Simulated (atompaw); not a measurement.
# A PAW (atompaw) potential for holmium, from input to tests

Do these settings give a usable potential? It is generated, then checked for scattering, ghosts and hardness.

The numbers are computed with atompaw 4.2.0.5 (PBEsol, scalar-relativistic, spin-unpolarised reference atom).

## Step 1: The atom and the settings

Typed settings, in words:

```json
{"element": "holmium (Ho, Z = 67)", "type": "PAW", "frozen core": "[Kr] 4d10", "valence charge": "21", "reference configuration": "4f11 5s2 5p6 5d0 6s2 6p0", "partial waves": "5s (bound); 6s (bound); 5p (bound); 6p (bound, empty); 5d (bound, empty); 5d channel at 1.6 Ry; 4f (bound); 4f channel at 0.05 Ry", "local potential": "vpsmatchnc scheme with l = 4 at 0 Ry, radius 2.80 bohr", "core correction": "smooth core density matched at 1.84 bohr", "augmentation charge": "besselshape compensation charge, radius 2.85 bohr; PAW radius 3.00 bohr; waves and projectors: bloechl"}
```

The outer shells as boxes (Hund's rule for the drawing; the calculation is spin-unpolarised):

```
[Kr] core
4d [↑↓][↑↓][↑↓][↑↓][↑↓]
4f [↑↓][↑↓][↑↓][↑↓][↑ ][↑ ][↑ ]
5s [↑↓]
5p [↑↓][↑↓][↑↓]
5d [  ][  ][  ][  ][  ]
6s [↑↓]
6p [  ][  ][  ]
```

## Step 2: The generation run

Ho.input reads:

```
Ho 67
GGA-PBESOL scalarrelativistic loggrid 2001 logderivrange -6 5 276
6 6 5 4 0 0
6 1 0
5 2 0
4 3 11
0 0 0
c
c
c
c
v
v
c
c
c
v
v
c
c
v
v
3
3.00 2.85 2.80 1.84
n
n
y
1.6
n
y
0.05
n
bloechl besselshape
4 0 vpsmatchnc
PWSCFOUT
UPFDX 0.0125d0 UPFXMIN -7.d0 UPFZMESH 67.d0
END
```

Command:

```
atompaw < Ho.input > Ho.log
```

Output in the file Ho (summary file):

```text
 Completed calculations for Ho (AE)

 Exchange-correlation type: GGA, Perdew-Burke-Ernzerhof modified (PBEsol)

 Radial integration grid is logarithmic 
 r0 =   1.0133651E-04 h =   6.7895459E-03   n =      2001 rmax =   8.0000000E+01

 Scalar relativistic calculation

 AEatom converged in 136 iterations
   nz     =  67.00
   delta  =       2.686490636020E-15

 All Electron Orbital energies:         
  n  l      occupancy      energy
  1  0      2.0000000E+00 -4.0776078E+03
  2  0      2.0000000E+00 -6.8206434E+02
  3  0      2.0000000E+00 -1.5231835E+02
  4  0      2.0000000E+00 -3.0065890E+01
  5  0      2.0000000E+00 -3.7058450E+00
  6  0      2.0000000E+00 -2.7980995E-01
  2  1      6.0000000E+00 -6.0428708E+02
  3  1      6.0000000E+00 -1.2855585E+02
  4  1      6.0000000E+00 -2.2246073E+01
  5  1      6.0000000E+00 -1.9035184E+00
  6  1      0.0000000E+00 -8.2869653E-02
  3  2      1.0000000E+01 -9.8404651E+01
  4  2      1.0000000E+01 -1.1688756E+01
  5  2      0.0000000E+00 -7.7912816E-02
  4  3      1.1000000E+01 -2.3444766E-01

 Total energy
   Total                    :   -25224.49498811825470

 ---
 Completed calculations for Ho (SC)

 Exchange-correlation type: GGA, Perdew-Burke-Ernzerhof modified (PBEsol)

 Radial integration grid is logarithmic 
 r0 =   1.0133651E-04 h =   6.7895459E-03   n =      2001 rmax =   8.0000000E+01

 Scalar relativistic calculation

 SCatom converged in   4 iterations
   nz     =  67.00
   delta  =       7.742575734073E-17

 Valence Electron Orbital energies:         
  n  l      occupancy      energy
   5  0      2.0000000E+00 -3.7058450E+00
   6  0      2.0000000E+00 -2.7980995E-01
   5  1      6.0000000E+00 -1.9035184E+00
   6  1      0.0000000E+00 -8.2869647E-02
   5  2      0.0000000E+00 -7.7912817E-02
   4  3      1.1000000E+01 -2.3444766E-01

 Total energy
   Total                    :   -25224.49498809186844
   Valence                  :     -821.42784720490761

 PAW parameters: 
       lmax =            3
         rc =    3.0121183536756688     
        irc =         1518
   rc_shape =    2.8528695812559821     
    rc_vloc =    2.8143906730021353     
    rc_core =    1.8473923247653705     
   Vloc: VPS match (norm-conservation) with l= 4;e=   0.0000E+00
   Projector type: Bloechl + Gram-Schmidt ortho.
   Bessel compensation charge shape zeroed at   2.8529E+00

 Number of basis functions     8
 No.   n  nodes  l      Energy         Cp coeff         Occ
  1    5    4    0   -0.3705845E+01 -0.3332373E+01  0.2000000E+01
  2    6    5    0   -0.2798099E+00 -0.5314749E+01  0.2000000E+01
  3    5    3    1   -0.1903518E+01 -0.1406225E+01  0.6000000E+01
  4    6    4    1   -0.8286965E-01 -0.2268771E+01  0.0000000E+00
  5    5    2    2   -0.7791282E-01 -0.7824449E+00  0.0000000E+00
  6  999    3    2    0.1600000E+01 -0.1161619E+01  0.0000000E+00
  7    4    0    3   -0.2344477E+00  0.8860085E+01  0.1100000E+02
  8  999    1    3    0.5000000E-01  0.1331697E+02  0.0000000E+00

 Eigenvalues of overlap operator (in the basis of projectors):
    1        1.24731146E-01
    2        2.82713833E-01
    3        5.53338518E-01
    4        3.21326428E+00
    5        3.53023279E+00
    6        4.77962310E+00
    7        1.07881354E+01
    8        1.21494733E+02

 Orbital leakage outside PAW augmentation regions
   orb  is_core?  %out_of_sphere
   1 0    T           0.00
   2 0    T          -0.00
   3 0    T           0.00
   4 0    T           0.00
   5 0    F           0.20
   6 0    F          75.52
   2 1    T           0.00
   3 1    T          -0.00
   4 1    T           0.00
   5 1    F           1.61
   6 1    F          93.90
   3 2    T           0.00
   4 2    T           0.00
   5 2    F          52.05
   4 3    F           0.83

 Summary of PAW energies
   Total valence energy     :   -821.42784695181399
   Smooth energy            :    -31.36661608869349
   One center               :   -790.06123086312050
   Smooth kinetic           :     44.77473014599590
   Vloc energy              :    -56.82949178635852
   Smooth exch-corr         :    -21.14615132070323
   One-center xc            :   -511.12110304234977
```

It took 71 s on 1 thread of AMD EPYC 9R45, shared host.

All-electron and pseudo partial waves u(r) = r·R(r), from the program's wave files:

| r (bohr) | 4f AE | 4f PS | 6s AE | 6s PS |
| --- | --- | --- | --- | --- |
| 0.115 | 0.1365 | 0.0001 | -0.0378 | -0.0760 |
| 0.231 | 0.5750 | 0.0014 | -0.0461 | -0.1455 |
| 0.346 | 0.9295 | 0.0067 | 0.1236 | -0.2014 |
| 0.462 | 1.0841 | 0.0191 | 0.1342 | -0.2401 |
| 0.577 | 1.0907 | 0.0405 | 0.0271 | -0.2589 |
| 0.692 | 1.0236 | 0.0712 | -0.0993 | -0.2583 |
| 0.808 | 0.9275 | 0.1096 | -0.1941 | -0.2396 |
| 0.923 | 0.8269 | 0.1513 | -0.2413 | -0.2062 |
| 1.038 | 0.7314 | 0.1922 | -0.2458 | -0.1615 |
| 1.154 | 0.6442 | 0.2286 | -0.2169 | -0.1086 |
| 1.269 | 0.5677 | 0.2566 | -0.1657 | -0.0516 |
| 1.385 | 0.5000 | 0.2754 | -0.1002 | 0.0077 |
| 1.500 | 0.4415 | 0.2842 | -0.0286 | 0.0664 |
| 1.615 | 0.3908 | 0.2843 | 0.0446 | 0.1235 |
| 1.731 | 0.3463 | 0.2770 | 0.1166 | 0.1785 |
| 1.846 | 0.3080 | 0.2645 | 0.1839 | 0.2300 |
| 1.962 | 0.2743 | 0.2483 | 0.2462 | 0.2786 |
| 2.077 | 0.2452 | 0.2304 | 0.3019 | 0.3231 |
| 2.192 | 0.2198 | 0.2118 | 0.3511 | 0.3640 |
| 2.308 | 0.1973 | 0.1934 | 0.3943 | 0.4014 |
| 2.423 | 0.1778 | 0.1761 | 0.4310 | 0.4345 |
| 2.538 | 0.1606 | 0.1600 | 0.4621 | 0.4635 |
| 2.654 | 0.1454 | 0.1452 | 0.4880 | 0.4885 |
| 2.769 | 0.1320 | 0.1320 | 0.5090 | 0.5091 |
| 2.885 | 0.1201 | 0.1201 | 0.5257 | 0.5257 |
| 3.000 | 0.1095 | 0.1095 | 0.5383 | 0.5383 |

## Step 3: Logarithmic derivatives

Taken from the files of the generation run. The phase is arctan(r·u′/u) with u = r·R, unwrapped, with energies in Ry. A pole is an energy at which the radial function vanishes at the test radius. The pseudo phase is shifted by a multiple of π to meet the all-electron one at the reference energy. Levels narrower than the energy grid can be missing from the poles. The last column is the largest difference on the grid between −1 and +1 Ry.

```tsv
channel	radius (bohr)	reference (Ry)	poles AE	poles PS	window around the reference with phases within 0.05 rad (Ry)	largest difference near zero (rad)
s	3.01	-0.28	-3.68, 2.01	-3.68, 1.72, 4.93	below 2.0	0.017
p	3.01	-0.08	-1.80, 3.29	-1.80, 3.09	below 4.2	0.014
d	3.01	-0.08	0.64	0.64	the whole range	0.000
f	3.01	-0.23	-0.20, 3.34	-0.20, 3.90	below 1.3	0.008
```

Phases (rad) along the scan:

| E (Ry) | s AE | s PS | p AE | p PS |
| --- | --- | --- | --- | --- |
| -6.00 | 1.424 | 1.423 | 1.428 | 1.428 |
| -5.52 | 1.416 | 1.415 | 1.421 | 1.421 |
| -5.04 | 1.406 | 1.405 | 1.412 | 1.412 |
| -4.56 | 1.392 | 1.392 | 1.402 | 1.402 |
| -4.08 | 1.366 | 1.365 | 1.390 | 1.390 |
| -3.60 | -1.693 | -1.694 | 1.374 | 1.373 |
| -3.12 | -1.767 | -1.768 | 1.350 | 1.350 |
| -2.64 | -1.797 | -1.798 | 1.306 | 1.306 |
| -2.16 | -1.832 | -1.834 | 1.109 | 1.108 |
| -1.68 | -1.884 | -1.886 | -1.671 | -1.671 |
| -1.20 | -1.972 | -1.974 | -1.796 | -1.796 |
| -0.72 | -2.162 | -2.163 | -1.876 | -1.876 |
| -0.24 | -2.759 | -2.759 | -1.991 | -1.991 |
| 0.24 | -3.968 | -3.978 | -2.240 | -2.240 |
| 0.72 | -4.427 | -4.441 | -3.011 | -3.020 |
| 1.20 | -4.588 | -4.609 | -4.064 | -4.077 |
| 1.68 | -4.672 | -4.705 | -4.425 | -4.436 |
| 2.16 | -4.729 | -4.788 | -4.567 | -4.579 |
| 2.64 | -4.775 | -4.913 | -4.645 | -4.659 |
| 3.12 | -4.822 | -5.471 | -4.697 | -4.715 |
| 3.60 | -4.877 | -7.491 | -4.738 | -4.765 |
| 4.08 | -4.958 | -7.735 | -4.776 | -4.820 |
| 4.56 | -5.114 | -7.816 | -4.816 | -4.899 |

## Step 4: Cutoff and ghost test in a Bessel basis

A separate test, outside the generator: the pseudo-atom's Hamiltonian at the reference potential is diagonalised in spherical Bessel functions j_l(qr) that vanish at 20 bohr, with q² up to the cutoff.

All-electron valence levels (Ry): 5s -3.7058, 6s -0.2798, 5p -1.9035, 6p -0.0829, 5d -0.0779, 4f -0.2344. The lowest levels of each channel (Ry) by cutoff; the last column sums, over occupied levels, occupation times the distance from the level at 400 Ry. A positive value at high cutoff is not a bound level.

| cutoff (Ry) | s #1 | s #2 | p #1 | p #2 | d #1 | f #1 | Σ f·Δε (mRy) |
| --- | --- | --- | --- | --- | --- | --- | --- |
| 8 | -3.2791 | -0.2666 | -1.4863 | -0.0631 | -0.0281 | -0.0624 | 5275.7 |
| 10 | -3.4776 | -0.2720 | -1.6513 | -0.0707 | -0.0438 | -0.1338 | 3092.0 |
| 15 | -3.6497 | -0.2775 | -1.8507 | -0.0800 | -0.0664 | -0.2034 | 776.0 |
| 18 | -3.6886 | -0.2791 | -1.8782 | -0.0814 | -0.0739 | -0.2145 | 406.9 |
| 21 | -3.6984 | -0.2795 | -1.8920 | -0.0822 | -0.0761 | -0.2221 | 219.8 |
| 30 | -3.7051 | -0.2798 | -1.9027 | -0.0828 | -0.0777 | -0.2326 | 27.5 |
| 35 | -3.7057 | -0.2798 | -1.9033 | -0.0828 | -0.0779 | -0.2339 | 8.0 |
| 40 | -3.7058 | -0.2798 | -1.9034 | -0.0828 | -0.0779 | -0.2342 | 3.3 |
| 45 | -3.7058 | -0.2798 | -1.9035 | -0.0828 | -0.0779 | -0.2344 | 0.9 |
| 50 | -3.7058 | -0.2798 | -1.9035 | -0.0828 | -0.0779 | -0.2344 | 0.4 |
| 55 | -3.7058 | -0.2798 | -1.9035 | -0.0828 | -0.0779 | -0.2344 | 0.1 |
| 400 | -3.7058 | -0.2798 | -1.9035 | -0.0828 | -0.0779 | -0.2344 | 0.0 |

The sum stays within 10 mRy from 35 Ry and within 1 mRy from 45 Ry. The sum leaves out empty levels, which can need more. Ghost test: no level below the all-electron spectrum of its channel (s, p, d, f tested).

## Step 5: Outcome

| quantity | value |
| --- | --- |
| cutoffs for 10 and 1 mRy, occupied levels | 35 Ry and 45 Ry |
| bound ghosts | none found |
| largest phase difference near zero energy, channels read | 0.017 rad |
| lowest eigenvalue of the overlap (Bessel basis) | 0.351 (s) |
| share of valence orbitals outside the PAW sphere | 5s 0 %, 6s 76 %, 5p 2 %, 6p 94 %, 5d 52 %, 4f 1 % |
| UPF file | written |

What this shows: The potential is soft on the atom at that tolerance: the looser tolerance needs 35 Ry. The Bessel-basis test finds no level below the valence levels. Near zero energy the phases of the channels with partial waves agree within 0.017 rad.
